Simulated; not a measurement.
# C2H6ClNOSi: molecular dynamics, part 3 of 3

Purpose: to follow the molecule's vibrations and see whether its bonds hold. The start is relaxed first. Runs: 166 steps of 0.25 fs at constant energy, with velocities drawn for 400 K; 166 steps of 1 fs under a Nosé-Hoover thermostat at 500 K; 166 steps of 0.5 fs under a Langevin thermostat at 300 K. SMILES of the start: CNC(=O)[SiH2]Cl.

RKS CAM-B3LYP-D4/STO-3G. The steps go on from the part before.

## Step 15: Positions and forces

Extended XYZ, with forces in eV/Å:

```xyz
12
time_fs=10.5 T=260 dE=-0.0953
C    -1.524   -1.337    0.501   -0.032   -1.842    3.450
N    -0.095   -0.939    0.337   -1.571   -0.517    0.842
C     0.391    0.355    0.644   -1.528    3.528    1.358
O    -0.214    1.156    1.491    2.299   -2.901   -2.735
Si    1.847    0.871   -0.591   -0.865    1.260    1.127
Cl    1.035    1.045   -2.534    0.050   -0.236    0.242
H    -1.615   -2.376    0.978    0.494    0.878   -1.634
H    -2.091   -0.811    1.273    0.562    1.359    0.133
H    -2.092   -1.233   -0.394   -0.630   -0.258   -1.584
H     0.221   -1.385   -0.524    1.019   -0.200   -0.981
H     2.267    2.242   -0.241   -0.008   -0.912   -0.188
H     2.925   -0.071   -0.648    0.211   -0.160   -0.030
12
time_fs=21.0 T=367 dE=-0.1283
C    -1.525   -1.403    0.565    2.051   -0.123   -2.718
N    -0.108   -0.911    0.297   -0.441    0.136    0.948
C     0.319    0.426    0.652    2.581   -2.918   -4.726
O    -0.230    1.149    1.433   -2.066    2.534    3.242
Si    1.847    0.872   -0.560   -1.245    2.230    1.852
Cl    1.059    1.026   -2.519    0.333   -0.046    0.411
H    -1.469   -2.519    0.673   -0.413    0.934    1.141
H    -1.909   -0.720    1.325   -0.480   -0.620    0.677
H    -2.057   -1.263   -0.401   -0.454    0.218    0.508
H     0.341   -1.261   -0.571   -0.218   -0.253   -0.157
H     2.427    2.164   -0.064   -0.535   -1.051   -0.883
H     2.850   -0.098   -0.497    0.888   -1.040   -0.295
12
time_fs=31.0 T=447 dE=-0.3579
C    -1.478   -1.415    0.562   -1.806   -0.622    1.447
N    -0.135   -0.942    0.287    1.482    0.202   -1.160
C     0.306    0.414    0.551   -1.583    1.790    2.188
O    -0.295    1.194    1.407    1.794   -2.563   -2.659
Si    1.856    0.908   -0.500   -0.640   -1.821   -0.988
Cl    1.113    0.979   -2.495    0.038    0.363    0.389
H    -1.492   -2.476    0.864    0.370   -0.290   -0.759
H    -1.859   -0.970    1.494    0.072    0.857   -0.242
H    -2.228   -1.253   -0.245    0.426    0.023    0.157
H     0.283   -1.420   -0.566   -0.200    0.686    0.761
H     2.393    2.139   -0.078    0.381    0.866    0.139
H     2.861   -0.142   -0.724   -0.334    0.508    0.729
12
time_fs=41.5 T=402 dE=-0.4729
C    -1.496   -1.424    0.659   -0.432    0.603   -1.963
N    -0.126   -0.951    0.321    0.937    0.142   -0.711
C     0.255    0.428    0.520    0.872   -0.090    0.431
O    -0.281    1.163    1.369   -0.553    0.145    0.124
Si    1.855    0.925   -0.471   -0.925   -3.910   -1.242
Cl    1.132    0.931   -2.468    0.226    0.096    0.186
H    -1.496   -2.519    0.697   -0.015   -0.185    0.488
H    -1.837   -0.939    1.574    0.105   -0.103    0.528
H    -2.220   -1.131   -0.157    0.425   -0.213    0.629
H     0.321   -1.376   -0.544   -0.756    0.171    0.684
H     2.412    2.139   -0.229    0.913    2.371    0.669
H     2.881   -0.162   -0.469   -0.798    0.972    0.177
12
time_fs=52.0 T=453 dE=-0.4339
C    -1.540   -1.406    0.679    0.691    0.832   -0.126
N    -0.107   -0.965    0.407   -1.159    0.164    0.594
C     0.228    0.457    0.504    0.757   -0.154    0.786
O    -0.298    1.197    1.360   -0.363    0.079   -0.198
Si    1.835    0.923   -0.497   -0.486   -1.751    1.372
Cl    1.154    0.899   -2.444    0.081   -0.396   -1.126
H    -1.613   -2.495    0.767    0.292   -0.295   -0.329
H    -1.803   -1.013    1.663   -0.328    0.444    0.144
H    -2.244   -1.041   -0.107    0.255   -0.158    0.495
H     0.183   -1.333   -0.500    0.494   -0.593   -1.293
H     2.192    2.266   -0.308    0.494    0.941    0.445
H     2.900   -0.062   -0.128   -0.728    0.886   -0.763
12
time_fs=62.0 T=362 dE=-0.2540
C    -1.539   -1.368    0.671   -1.340   -2.018   -0.389
N    -0.118   -1.018    0.477    0.252    1.478   -0.223
C     0.230    0.443    0.513   -0.914   -0.035    1.846
O    -0.363    1.201    1.336    0.676   -0.802   -1.218
Si    1.783    0.899   -0.505    0.795    2.088    1.596
Cl    1.165    0.895   -2.443   -0.317   -0.442   -1.726
H    -1.556   -2.504    0.689   -0.231    1.260   -0.013
H    -1.944   -1.026    1.609   -0.126    0.534    0.875
H    -2.227   -1.036   -0.155    0.609   -0.041    0.509
H     0.002   -1.371   -0.482    1.270   -0.270   -1.186
H     2.249    2.314   -0.325   -0.640   -1.298    0.195
H     2.921    0.072   -0.216   -0.035   -0.454   -0.265
12
time_fs=72.5 T=420 dE=-0.3905
C    -1.603   -1.326    0.635    1.407    1.412   -2.466
N    -0.129   -1.018    0.500    0.495    0.029   -0.254
C     0.220    0.386    0.546    1.517   -1.271   -0.723
O    -0.365    1.165    1.288   -1.278    1.537    1.212
Si    1.759    0.903   -0.500   -1.018    1.184    0.389
Cl    1.159    0.882   -2.491   -0.295    0.046   -0.654
H    -1.674   -2.408    0.535   -0.633   -0.418    0.302
H    -1.896   -0.908    1.596   -0.647   -0.083    0.326
H    -2.087   -0.793   -0.259   -0.199   -0.954    1.568
H     0.319   -1.452   -0.343   -0.420   -0.302   -0.004
H     2.018    2.303   -0.148    0.245   -0.724   -0.153
H     2.863    0.027   -0.535    0.826   -0.456    0.457
12
time_fs=83.0 T=279 dE=-0.2300
C    -1.599   -1.323    0.598    1.109    1.506    0.090
N    -0.114   -1.045    0.460   -0.973   -0.312   -0.365
C     0.330    0.330    0.561   -2.787    0.620    1.562
O    -0.356    1.129    1.292    1.193   -1.152   -1.157
Si    1.748    0.888   -0.492   -0.585    1.329   -0.617
Cl    1.176    0.868   -2.521    0.005    0.003    0.219
H    -1.823   -2.354    0.557    0.005   -2.042   -0.669
H    -1.933   -1.037    1.561   -0.011    0.636    2.126
H    -2.301   -0.757   -0.023    0.446    0.120   -1.155
H     0.378   -1.706   -0.191   -0.155    0.510   -0.031
H     2.078    2.242   -0.120    0.100   -0.091   -0.115
H     2.800    0.007   -0.383    1.652   -1.128    0.110
```

Reading of run 3. The bonding pattern survives the run.

## Step 16: Summary of results

This closing draws on all 3 parts.

```
                                     quantity                                    value
                      relaxation of the start                 14 moves, 0.744 eV lower
                                run 1: length                     166 steps of 0.25 fs
      run 1: temperature, first and last step                            400 and 203 K
              run 1: temperature, second half            mean 199 K, from 120 to 247 K
         run 1: potential energy, second half  +22 meV/atom from this run's first step
    run 1: largest change of the total energy                            0.06 meV/atom
                run 1: bonds formed or broken                                        0
                                run 2: length                        166 steps of 1 fs
      run 2: temperature, first and last step                            500 and 319 K
              run 2: temperature, second half            mean 402 K, from 269 to 603 K
         run 2: potential energy, second half  +30 meV/atom from this run's first step
run 2: largest change of the conserved energy                            1.57 meV/atom
                run 2: bonds formed or broken                                        0
                                run 3: length                      166 steps of 0.5 fs
      run 3: temperature, first and last step                            275 and 279 K
              run 3: temperature, second half            mean 358 K, from 229 to 482 K
         run 3: potential energy, second half  -27 meV/atom from this run's first step
                run 3: bonds formed or broken                                        0
```

In words: Mean temperatures of the second halves: 199 K, 402 K, 358 K. No bond formed or broke in any run. A run of 83 fs with 12 atoms shows the motion but fixes no equilibrium value. The nuclei move classically, without zero-point motion, which matters most for hydrogen. The basis is very small, so the numbers are rough.

Wall times with 12 atoms in the input: CAM-B3LYP-D4/STO-3G relaxation, 33 s; CAM-B3LYP-D4/STO-3G dynamics (3 runs), 4.2 to 4.8 min each. They ran on one thread of Intel Xeon 6975P-C (Granite Rapids). Launch command: `dft run input.yaml --threads 1 --pin off --max-ram 2048MiB --backend cpu --events-out ev --progress --plain --runs-dir out`. This isn't a like-for-like benchmark. The hosts were shared, and the program was a development build.
